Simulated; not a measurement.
# BaAu2: one candidate structure, part 2 of 2

Where does BaAu2 go from the start given, fluorite type (Fm-3m, No. 225)?

DFT PBE, scalar-relativistic, plane waves, PAW. Earlier steps stand in the parts before.

## 4. The relaxation

input.yaml

```yaml
crystal:
  lattice:
    - [0.0, 3.8019635198, 3.8019635198]
    - [3.8019635198, 0.0, 3.8019635198]
    - [3.8019635198, 3.8019635198, 0.0]
  atoms:
    - { symbol: Ba, position: [0.0, 0.0, 0.0] }
    - { symbol: Au, position: [0.25, 0.25, 0.25] }
    - { symbol: Au, position: [0.75, 0.75, 0.75] }
basis:
  ecutwfc: 420
kpoints:
  mp_grid: { grid: [10, 10, 10] }
hamiltonian:
  xc: pbe
scf:
  occupations: { method: gaussian, width: 0.1 }
output:
  forces: true
  stress: true
  eigenvalues: true
relax:
  adjacent_minimum: "off"
  f_tol: 0.01
  max_steps: 80
  cell: { stress_tol: 0.05 }
```

Run with:

```console
dft run input.yaml --threads 1 --pin off --max-ram 2560MiB --backend cpu --events-out ev --progress --plain --runs-dir out
```

The program printed:

```text
Warning: RAYON_NUM_THREADS=1 ignored (pool sized by the plan → 1); use --threads N
Engine: dft, x86_64-unknown-linux-gnu
Pseudopotentials: kind: paw
Pseudopotential: Ba, paw, valence charge 10, recommended cutoff 420 eV (normal), Ba.paw
Pseudopotential: Au, paw, valence charge 19, recommended cutoff 420 eV (normal), Au.paw
Functional definition: PBE
  parameter kappa = 0.804
  parameter beta = 0.06672455060314922
  exchange = pbe_x(kappa = kappa, mu = beta*pi^2/3)
  correlation = pbe_c(beta = beta)
Crystal: 3 atoms, lattice volume = 109.914 Å³
Basis set: ecut = 420 eV, 2109 PW (Γ), exchange–correlation on 72×72×72 points (8 copies of the dense FFT grid, shifted against one another)
Bands: 29, of which v1, the nominal top of the filled ones, is band 24 counted from 1 (23 counted from 0)
Symmetry: 48 space group operations
Space group: Fm-3m (ITA 225), of the structure as read, at distance tolerance 4.8e-5 Å
k-points: 47 of 1000
Non-local potential: Ba, projectors of the file, l = 0: 3, l = 1: 2, l = 2: 2, l = 3: 2
Non-local potential: Au, projectors of the file, l = 0: 3, l = 1: 2, l = 2: 2, l = 3: 1
PAW form: soft (Blöchl's): semilocal exchange-correlation on the pseudo side does not see the compensation charge
PAW one-centre angular grid: Ba, 194 points (default); XC on 64 Gauss nodes
PAW one-centre angular grid: Au, 590 points (default); XC on 64 Gauss nodes
Initial density: superposition of atomic densities (neutral atoms: chi_scale 0, normalization atom), corrected by the library's trained network
Initial wavefunctions: pseudopotential atomic-orbital guess
Functional: x = pbe(κ = 0.804, μ = 0.2195149727645171), c = pbe(β = 0.06672455060314922)
SCF iter   1: F=—  HF=-32249.496134 eV  |F-HF|=—  |Δ(HF+E_count)|=         —  Δρ=1.75e-3  dr2=8.64e-3  ethr=1.77e-3  ⟨swp⟩=7.8  Hψ=6717  notcnv=0
preconditioner: auto → Resta (q_TF=auto, 2.376 Å⁻¹)  ε∞=7.1  [insulator: Δε(μ)=0.188 eV  Ē_g=7.870 eV  σ=0.100 eV  W_gap=0.70  n_scr=26 (ndim 8)  ℏωp=19.4 eV  f_vac=0.116  D(μ)=0.11/eV (n_scr^D=0)  ε∞_Penn≈7.1]
SCF iter   2: F=—  HF=-32249.496794 eV  |F-HF|=—  |Δ(HF+E_count)|=   6.59e-4  Δρ=1.20e-3  dr2=3.14e-3  ethr=1.80e-5  ⟨swp⟩=3.1  Hψ=2987  notcnv=0
SCF iter   3: F=—  HF=-32249.497684 eV  |F-HF|=—  |Δ(HF+E_count)|=   8.91e-4  Δρ=6.87e-4  dr2=1.63e-3  ethr=6.53e-6  ⟨swp⟩=1.3  Hψ=1430  notcnv=0  defer=1
SCF iter   4: F=—  HF=-32249.498771 eV  |F-HF|=—  |Δ(HF+E_count)|=   1.09e-3  Δρ=2.40e-4  dr2=1.87e-4  ethr=3.39e-6  ⟨swp⟩=2.0  Hψ=2132  notcnv=0
SCF iter   5: F=—  HF=-32249.499116 eV  |F-HF|=—  |Δ(HF+E_count)|=   3.44e-4  Δρ=7.35e-5  dr2=9.93e-6  ethr=3.89e-7  ⟨swp⟩=2.0  Hψ=2184  notcnv=0
SCF iter   6: F=—  HF=-32249.499190 eV  |F-HF|=—  |Δ(HF+E_count)|=   7.40e-5  Δρ=2.15e-5  dr2=7.47e-7  ethr=2.07e-8  ⟨swp⟩=2.2  Hψ=2335  notcnv=0
SCF iter   7: F=-32249.499194 eV  HF=-32249.499194 eV  |F-HF|=1.31e-7  |Δ(HF+E_count)|=   4.71e-6  Δρ=4.07e-6  dr2=1.70e-8  ethr=2.08e-10  ⟨swp⟩=9.3  Hψ=8040  notcnv=0
the search or the solves at the SCF's close seem to have found levels that the self-consistency loop had missed (the run counts 1). By its estimate they hold under 1e-12 electrons; where the run keeps them, the occupations were computed again with them
SCF 1 converged in 7 iterations: F = -32249.499194 eV  dr2 = 1.70e-8
relax step   1: F+E_penalty+E_count = -32249.49919447 eV  Δ(F+E_penalty+E_count) = +0.000e0 eV  max|allowed force component| = 2.313e-18 eV/Å  Δτ_max = 0.0000 Å  P = +0.256 GPa  Ω = 109.914 Å³  (7 SCF iters, dr2 threshold 1.00e-7 eV, accepted)
Crystal: 3 atoms, lattice volume = 110.753 Å³
Initial density: handed on by an earlier stage of this run
Initial wavefunctions: those handed on with the density
iter 1 solved again at ethr=1.23e-6 eV; its pass at ethr=3.10e-3 eV (dr2=5.88e-4 eV) is discarded
SCF iter   1: F=—  HF=-32249.500309 eV  |F-HF|=—  |Δ(HF+E_count)|=         —  Δρ=7.02e-4  dr2=1.15e-3  ethr=1.23e-6  ⟨swp⟩=3.1  Hψ=7135  notcnv=0
eigensolver tolerance schedule calibrated: the retry pair's looser diagonalisation under-reported the residual by θ = 0.49 (0.14/decade); ethr = c·dr2/N_el runs at the constant in force after the calibration composes with the one it found (an armed cap, an earlier calibration), c = 4.8e-2
preconditioner: auto → Resta (q_TF=auto, 2.373 Å⁻¹)  ε∞=7.1  [insulator: Δε(μ)=0.185 eV  Ē_g=7.850 eV  σ=0.100 eV  W_gap=0.62  n_scr=26 (ndim 8)  ℏωp=19.3 eV  f_vac=0.133  D(μ)=0.09/eV (n_scr^D=0)  ε∞_Penn≈7.1]
SCF iter   2: F=—  HF=-32249.500028 eV  |F-HF|=—  |Δ(HF+E_count)|=   2.81e-4  Δρ=2.79e-4  dr2=1.40e-4  ethr=1.16e-6  ⟨swp⟩=2.0  Hψ=2005  notcnv=0
SCF iter   3: F=—  HF=-32249.499986 eV  |F-HF|=—  |Δ(HF+E_count)|=   4.24e-5  Δρ=1.26e-4  dr2=3.50e-5  ethr=1.42e-7  ⟨swp⟩=2.0  Hψ=2455  notcnv=0
SCF iter   4: F=—  HF=-32249.499976 eV  |F-HF|=—  |Δ(HF+E_count)|=   9.85e-6  Δρ=3.12e-5  dr2=2.42e-6  ethr=3.53e-8  ⟨swp⟩=2.2  Hψ=2383  notcnv=0
SCF iter   5: F=—  HF=-32249.499976 eV  |F-HF|=—  |Δ(HF+E_count)|=   6.15e-7  Δρ=1.17e-5  dr2=2.46e-7  ethr=2.44e-9  ⟨swp⟩=2.0  Hψ=2477  notcnv=0
SCF iter   6: F=-32249.499977 eV  HF=-32249.499977 eV  |F-HF|=6.86e-8  |Δ(HF+E_count)|=   3.60e-7  Δρ=3.68e-6  dr2=3.48e-8  ethr=1.65e-10  ⟨swp⟩=7.2  Hψ=6840  notcnv=0
SCF 2 converged in 6 iterations: F = -32249.499977 eV  dr2 = 3.48e-8
relax step   2: F+E_penalty+E_count = -32249.49997677 eV  Δ(F+E_penalty+E_count) = -7.823e-4 eV  max|allowed force component| = 1.002e-17 eV/Å  Δτ_max = 0.0000 Å  P = +0.079 GPa  Ω = 110.753 Å³  energy of the carried Pulay correction = -9.224e-5 eV  (6 SCF iters, dr2 threshold 1.64e-7 eV, accepted)
Crystal: 3 atoms, lattice volume = 111.135 Å³
iter 1 solved again at ethr=2.50e-7 eV; its pass at ethr=3.10e-3 eV (dr2=1.20e-4 eV) is discarded
SCF iter   1: F=—  HF=-32249.500102 eV  |F-HF|=—  |Δ(HF+E_count)|=         —  Δρ=3.15e-4  dr2=2.34e-4  ethr=2.50e-7  ⟨swp⟩=3.1  Hψ=7122  notcnv=0
eigensolver tolerance schedule calibrated: the retry pair's looser diagonalisation under-reported the residual by θ = 0.49 (0.12/decade); ethr = c·dr2/N_el runs at the constant in force after the calibration composes with the one it found (an armed cap, an earlier calibration), c = 7.1e-2
preconditioner: auto → Resta (q_TF=auto, 2.372 Å⁻¹)  ε∞=7.1  [insulator: Δε(μ)=0.185 eV  Ē_g=7.834 eV  σ=0.100 eV  W_gap=0.61  n_scr=26 (ndim 8)  ℏωp=19.3 eV  f_vac=0.133  D(μ)=0.09/eV (n_scr^D=0)  ε∞_Penn≈7.1]
SCF iter   2: F=—  HF=-32249.500047 eV  |F-HF|=—  |Δ(HF+E_count)|=   5.53e-5  Δρ=1.26e-4  dr2=2.89e-5  ethr=2.50e-7  ⟨swp⟩=2.0  Hψ=2028  notcnv=0
SCF iter   3: F=—  HF=-32249.500032 eV  |F-HF|=—  |Δ(HF+E_count)|=   1.53e-5  Δρ=5.69e-5  dr2=7.33e-6  ethr=4.28e-8  ⟨swp⟩=2.0  Hψ=2446  notcnv=0
SCF iter   4: F=—  HF=-32249.500032 eV  |F-HF|=—  |Δ(HF+E_count)|=   2.04e-8  Δρ=1.44e-5  dr2=5.57e-7  ethr=1.09e-8  ⟨swp⟩=2.0  Hψ=2122  notcnv=0
SCF iter   5: F=—  HF=-32249.500032 eV  |F-HF|=—  |Δ(HF+E_count)|=   2.30e-7  Δρ=5.87e-6  dr2=6.15e-8  ethr=8.25e-10  ⟨swp⟩=2.0  Hψ=2446  notcnv=0
SCF iter   6: F=-32249.500032 eV  HF=-32249.500032 eV  |F-HF|=1.37e-8  |Δ(HF+E_count)|=   9.68e-8  Δρ=1.99e-6  dr2=8.56e-9  ethr=2.34e-11  ⟨swp⟩=6.8  Hψ=7071  notcnv=0
SCF 3 converged in 6 iterations: F = -32249.500032 eV  dr2 = 8.56e-9
relax step   3: F+E_penalty+E_count = -32249.50003189 eV  Δ(F+E_penalty+E_count) = -5.512e-5 eV  max|allowed force component| = 1.696e-17 eV/Å  Δτ_max = 0.0000 Å  P = +0.002 GPa  Ω = 111.135 Å³  energy of the carried Pulay correction = -1.340e-4 eV  (6 SCF iters, dr2 threshold 1.58e-8 eV, accepted)
Basis set: ecut = 420 eV, 2109 PW (Γ), exchange–correlation on 80×80×80 points (8 copies of the dense FFT grid, shifted against one another)
Initial wavefunctions: pseudopotential atomic-orbital guess (no wavefunctions were taken with the density)
iter 1 solved again at ethr=1.52e-6 eV; its pass at ethr=3.10e-3 eV (dr2=7.31e-4 eV) is discarded
SCF iter   1: F=—  HF=-32249.498773 eV  |F-HF|=—  |Δ(HF+E_count)|=         —  Δρ=1.52e-4  dr2=6.62e-7  ethr=1.52e-6  ⟨swp⟩=3.9  Hψ=10085  notcnv=0
eigensolver tolerance schedule: the retry pair's looser diagonalisation over-reported the residual by 1102.86 of it (diagonalisation noise at 1.18 of the residual, at the tolerance the schedule requests for it); recorded, not acted on — ethr = c·dr2/N_el stays at c = 1.0e-1
preconditioner: auto → Resta (q_TF=auto, 2.372 Å⁻¹)  ε∞=7.1  [insulator: Δε(μ)=0.185 eV  Ē_g=7.828 eV  σ=0.100 eV  W_gap=0.62  n_scr=26 (ndim 8)  ℏωp=19.3 eV  f_vac=0.132  D(μ)=0.09/eV (n_scr^D=0)  ε∞_Penn≈7.1]
SCF iter   2: F=—  HF=-32249.499745 eV  |F-HF|=—  |Δ(HF+E_count)|=   9.72e-4  Δρ=7.70e-5  dr2=1.75e-7  ethr=1.38e-9  ⟨swp⟩=3.5  Hψ=3281  notcnv=0
SCF iter   3: F=—  HF=-32249.500156 eV  |F-HF|=—  |Δ(HF+E_count)|=   4.11e-4  Δρ=1.36e-5  dr2=2.55e-8  ethr=3.64e-10  ⟨swp⟩=3.0  Hψ=2656  notcnv=0
SCF iter   4: F=—  HF=-32249.500167 eV  |F-HF|=—  |Δ(HF+E_count)|=   1.17e-5  Δρ=2.65e-6  dr2=4.73e-9  ethr=5.32e-11  ⟨swp⟩=2.1  Hψ=2348  notcnv=0
SCF iter   5: F=—  HF=-32249.500168 eV  |F-HF|=—  |Δ(HF+E_count)|=   3.84e-7  Δρ=6.11e-7  dr2=1.51e-9  ethr=9.86e-12  ⟨swp⟩=2.0  Hψ=2164  notcnv=0
SCF iter   6: F=—  HF=-32249.500168 eV  |F-HF|=—  |Δ(HF+E_count)|=   2.49e-9  Δρ=2.81e-7  dr2=1.25e-10  ethr=3.15e-12  ⟨swp⟩=2.1  Hψ=2119  notcnv=0
SCF iter   7: F=-32249.500168 eV  HF=-32249.500168 eV  |F-HF|=4.73e-11  |Δ(HF+E_count)|=  5.64e-10  Δρ=5.83e-8  dr2=4.19e-12  ethr=1.00e-12  ⟨swp⟩=6.9  Hψ=7556  notcnv=0
SCF 4 converged in 7 iterations: F = -32249.500168 eV  dr2 = 4.19e-12
relax step   4: F+E_penalty+E_count = -32249.50016787 eV  Δ(F+E_penalty+E_count) = -1.360e-4 eV  max|allowed force component| = 2.024e-17 eV/Å  Δτ_max = 0.0000 Å  P = +0.001 GPa  Ω = 111.135 Å³  stress off target by 8.36e-4 GPa  SCF on the basis re-selected at this cell (its energy is not comparable with the rows above)  (7 SCF iters)
basis re-selected at this cell: Δ(F+E_penalty+E_count) = -1.360e-4 eV, ΔP = -0.001 GPa vs the last step (what re-selecting the basis moved, of the pressure what is left beyond the Pulay correction that the steps carried, after the strain that the cell walked since its last selection, with what the two solves' SCF thresholds leave and, on support functions, any second-order correction that the steps lacked; it is no measure of the basis error at this ecutwfc). The dense FFT grid was sized anew with the basis: this SCF ran on 40×40×40 points, the steps before it on 36×36×36, so part of this shift can come from that change (see relax.cell in the input reference). This SCF's stress stands 8.36e-4 GPa from its target on what of the cell is left free (relax.cell.stress_tol is 5.00e-2 GPa) and its largest allowed force component is 2.02e-17 eV/Å (relax.f_tol is 1.00e-2 eV/Å): within both
SCF converged after 7 iterations
Free energy (F): -32249.500168 eV
Harris-Foulkes:  -32249.500168 eV  (|F-HF|=4.73e-11)
Internal energy: -32249.499704 eV  (E = F + TS)
E sigma→0 (E₀):  -32249.499936 eV
Entropy (-TS):   -0.000464 eV (-0.155 meV/atom)
Fermi energy:    8.098739 eV
--- Per-component energies (eV) ---
  E_band       = -899.921700
  E_kinetic    = 1383.725184
  E_local      = -6359.960248  (includes V_loc(G=0)·N_el)
  E_nonlocal   = 202.762966
  E_hartree    = 2661.308196
  E_xc         = -624.294670
  E_vxc        = -685.690275  (∫ρ·V_xc dr)
  E_paw        = -24640.493935  (= ΣΔE_a)
  E_vpaw       = -763.378364  (= ΣTr[D̂ρ^β])
  E_aug_tail   = 0.002833  (compensation charges beyond the density's cutoff)
  E_ewald      = -4872.550031
  E_smearing   = -0.000464  (= −TS)
  E_closure    = -0.000000  (closes the sum)
  Σ components = -32249.500168   (vs F -32249.500168, Δ=0.00e0)
--- Forces (eV/Å), atoms counted from 1 ---
  atom   1  Ba    -0.00000000    -0.00000000    -0.00000000
  atom   2  Au     0.00000000    -0.00000000    -0.00000000
  atom   3  Au    -0.00000000     0.00000000     0.00000000
  max |Σ_I F_I| component: 5.20e-18 eV/Å
--- Stress (GPa, compression-positive) ---
        0.000836       0.000000       0.000000
        0.000000       0.000836       0.000000
        0.000000       0.000000       0.000836
  P = ⅓ Tr σ = 0.0008 GPa (0.008 kbar)
--- Band table (eV; the first three rows and the last of 47) ---
  k-point 0: bands = ["-96.2985", "-96.2984", "-47.7480", "-47.7480", "-47.7480", "-47.7457", "-47.7457", "-47.7457", "-19.3892", "-4.6552", "-4.6552", "-4.6552", "3.6996", "4.5229", "4.5229", "5.0486", "5.0486", "5.0486", "5.2564", "5.2564", "5.2564", "5.6632", "5.6632", "8.6107", "9.4107", "9.4107", "9.4107", "12.6661", "12.6661"]
  k-point 1: bands = ["-96.2985", "-96.2984", "-47.7479", "-47.7479", "-47.7479", "-47.7458", "-47.7458", "-47.7458", "-19.3888", "-4.6648", "-4.6556", "-4.6556", "3.8007", "4.5462", "4.5462", "4.9988", "5.0418", "5.0418", "5.2561", "5.2561", "5.2926", "5.6252", "5.6252", "8.0135", "9.5028", "9.5028", "10.1053", "12.4861", "12.4861"]
  k-point 2: bands = ["-96.2984", "-96.2984", "-47.7478", "-47.7478", "-47.7478", "-47.7459", "-47.7459", "-47.7459", "-19.3875", "-4.6892", "-4.6566", "-4.6566", "4.0830", "4.6148", "4.6148", "4.9218", "5.0222", "5.0222", "5.2567", "5.2567", "5.3291", "5.5226", "5.5226", "7.2910", "9.7423", "9.7423", "11.0435", "12.2039", "12.2039"]
  k-point 46: bands = ["-96.2984", "-96.2984", "-47.7483", "-47.7482", "-47.7473", "-47.7465", "-47.7455", "-47.7454", "-19.3827", "-4.7326", "-4.7022", "-4.6684", "4.5376", "4.6166", "4.8104", "4.9688", "4.9829", "5.0596", "5.1080", "5.1989", "5.2385", "5.3968", "6.6192", "6.6646", "8.7665", "9.4935", "11.5222", "12.0000", "12.4363"]
--- Relaxed structure (3 steps of the walk, 3 accepted, 1 SCFs on fresh bases) ---
  F+E_penalty+E_count = -32249.50016787 eV   max|allowed force component| = 2.024e-17 eV/Å   (the final SCF, on the basis selected at the relaxed cell)
  cell:  # Å, volume = 111.1351 Å³
    - [1.0190744065791179e-34, 3.8159888525162935, 3.8159888525162935]
    - [3.8159888525162935, 2.5476860164477963e-35, 3.8159888525162935]
    - [3.8159888525162935, 3.8159888525162935, -3.8215290246716924e-35]
  atoms:
    - { symbol: Ba, position: [-2.2118111657363178e-35, 4.348869270205206e-35, 2.0667022820995366e-36] }
    - { symbol: Au, position: [0.24999999999999997, 0.24999999999999997, 0.24999999999999997] }
    - { symbol: Au, position: [0.7499999999999998, 0.7499999999999998, 0.7499999999999998] }
```

Run time: 33 s. Hardware: 1 thread of Intel Xeon Platinum 8488C (Sapphire Rapids), shared host; peak memory 0.5 GiB.

The steps of the relaxation:

```
step  E - E(step 1) (eV/cell)  largest force component (eV/Å)  pressure (GPa)  volume (Å³)
   1                   0.0000                          0.0000            0.26       109.91
   2                  -0.0008                          0.0000            0.08       110.75
   3                  -0.0008                          0.0000            0.00       111.14
   4                  -0.0010                          0.0000            0.00       111.14
```

Step 1 is the start. Step 4 repeats the geometry before it on a plane-wave basis chosen anew for that cell, so its energy need not be comparable with the rows above.

Lengths and angles in the start's conventional setting:

|  | before | after | change |
| --- | --- | --- | --- |
| a (Å) | 7.604 | 7.632 | +0.4 % |
| b (Å) | 7.604 | 7.632 | +0.4 % |
| c (Å) | 7.604 | 7.632 | +0.4 % |
| volume (Å³/atom) | 36.64 | 37.05 | +1.1 % |
| shortest distance (Å) | 3.293 | 3.305 | +0.4 % |
| space group (0.01 Å) | Fm-3m | Fm-3m | same |

Forces and stress were held to the start's 48 operations: a distortion of lower symmetry was not tested.

## 5. Changed: basis.precision f64, occupations.method tetrahedron_uncorrected, eigensolver.kind davidson, mixing.algorithm msr1, mixing.beta 0.2, width left out

input.yaml: that of step 4 with these lines changed.

```diff
@@ -11,2 +11,3 @@
   ecutwfc: 420
+  precision: f64
 kpoints:
@@ -16,7 +17,9 @@
 scf:
-  occupations: { method: gaussian, width: 0.1 }
+  occupations: { method: tetrahedron_uncorrected }
+  eigensolver: { kind: davidson }
+  mixing: { algorithm: msr1, beta: 0.2 }
 output:
   forces: true
+  eigenvalues: true
   stress: true
-  eigenvalues: true
 relax:
```

Run with:

```console
dft run input.yaml --threads 1 --pin off --max-ram 2560MiB --backend cpu --events-out ev --progress --plain --runs-dir out
```

The program printed (excerpt; [...] marks lines left out):

```text
Warning: relax: with tetrahedron occupations the Hellmann–Feynman forces and the energy need not agree along the walk (scf.occupations.method in the input reference, under Limitations); prefer a smearing scheme for the relaxation and re-run the relaxed geometry with tetrahedron [...]
Warning: RAYON_NUM_THREADS=1 ignored (pool sized by the plan → 1); use --threads N
[...]
[... 4 set-up lines as earlier in the session ...]
[...]
davidson cushion auto → on  (no smearing: the cushion is to keep the highest requested band from converging to the state above it; pin scf.eigensolver.cushion to override)
Crystal: 3 atoms, lattice volume = 109.914 Å³
Basis set: ecut = 420 eV, 2109 PW (Γ), exchange–correlation on 72×72×72 points (8 copies of the dense FFT grid, shifted against one another)
[...]
Fermi energy:    8.202804 eV
[...]
--- Forces (eV/Å), atoms counted from 1 ---
  atom   1  Ba    -0.00000000     0.00000000     0.00000000
  atom   2  Au     0.00000000     0.00000000     0.00000000
  atom   3  Au    -0.00000000    -0.00000000    -0.00000000
[...]
--- Stress (GPa, compression-positive) ---
        0.000829       0.000000      -0.000000
        0.000000       0.000829       0.000000
        0.000000       0.000000       0.000829
  P = ⅓ Tr σ = 0.0008 GPa (0.008 kbar)
--- Band table (eV; the first three rows and the last of 47) ---
[...]
--- Relaxed structure (3 steps of the walk, 3 accepted, 1 SCFs on fresh bases) ---
  F+E_penalty+E_count = -32249.49912506 eV   max|allowed force component| = 1.426e-17 eV/Å   (the final SCF, on the basis selected at the relaxed cell)
  cell:  # Å, volume = 111.1745 Å³
    - [-2.7387624676813793e-34, 3.8164400488641745, 3.8164400488641745]
    - [3.8164400488641745, -5.015756844881596e-34, 3.8164400488641745]
    - [3.8164400488641745, 3.8164400488641745, -1.640072873088268e-34]
  atoms:
    - { symbol: Ba, position: [-6.200106846298626e-35, 6.28805162426031e-35, 2.68231572783132e-35] }
    - { symbol: Au, position: [0.25, 0.25, 0.25] }
    - { symbol: Au, position: [0.7499999999999999, 0.7499999999999999, 0.7499999999999999] }
```

It took 42 s on 1 thread of Intel Xeon Platinum 8488C (Sapphire Rapids), shared host; peak memory 0.49 GiB.

```
    run     ending        energy change  pressure (GPa)  gap (eV)  force (eV/Å)  cycles  time
 step 4  converged                    0             0.0      0.00          0.00       -  33 s
variant  converged  +0.3 meV/atom (σ→0)             0.0      0.00          0.00      32  42 s
```

Changing the arithmetic precision, smearing, solver and mixing leaves the energy as it was (+0.3 meV/atom).

## 6. Results

This closing draws on all 2 parts. Changes of volume or cell count from the first structure of part 1.

Formation energies count from the elements, computed with the same settings in runs not shown here.

```
                          quantity                                                                      value
               cell (conventional)  a = 7.632 Å, b = 7.632 Å, c = 7.632 Å, α = 90.00°, β = 90.00°, γ = 90.00°
                       space group                                                            Fm-3m (No. 225)
                            volume                                                              37.05 Å³/atom
                   gap on the mesh                                                               none (metal)
formation energy from the elements                                                             -0.436 eV/atom
```

**Reading.** The space group stayed Fm-3m, and from the first guess the volume went from 27.18 to 37.05 Å³/atom. With -0.44 eV/atom it lies under the elements, which doesn't yet make it stable against other compounds of them. The runs treat Au without spin-orbit coupling.
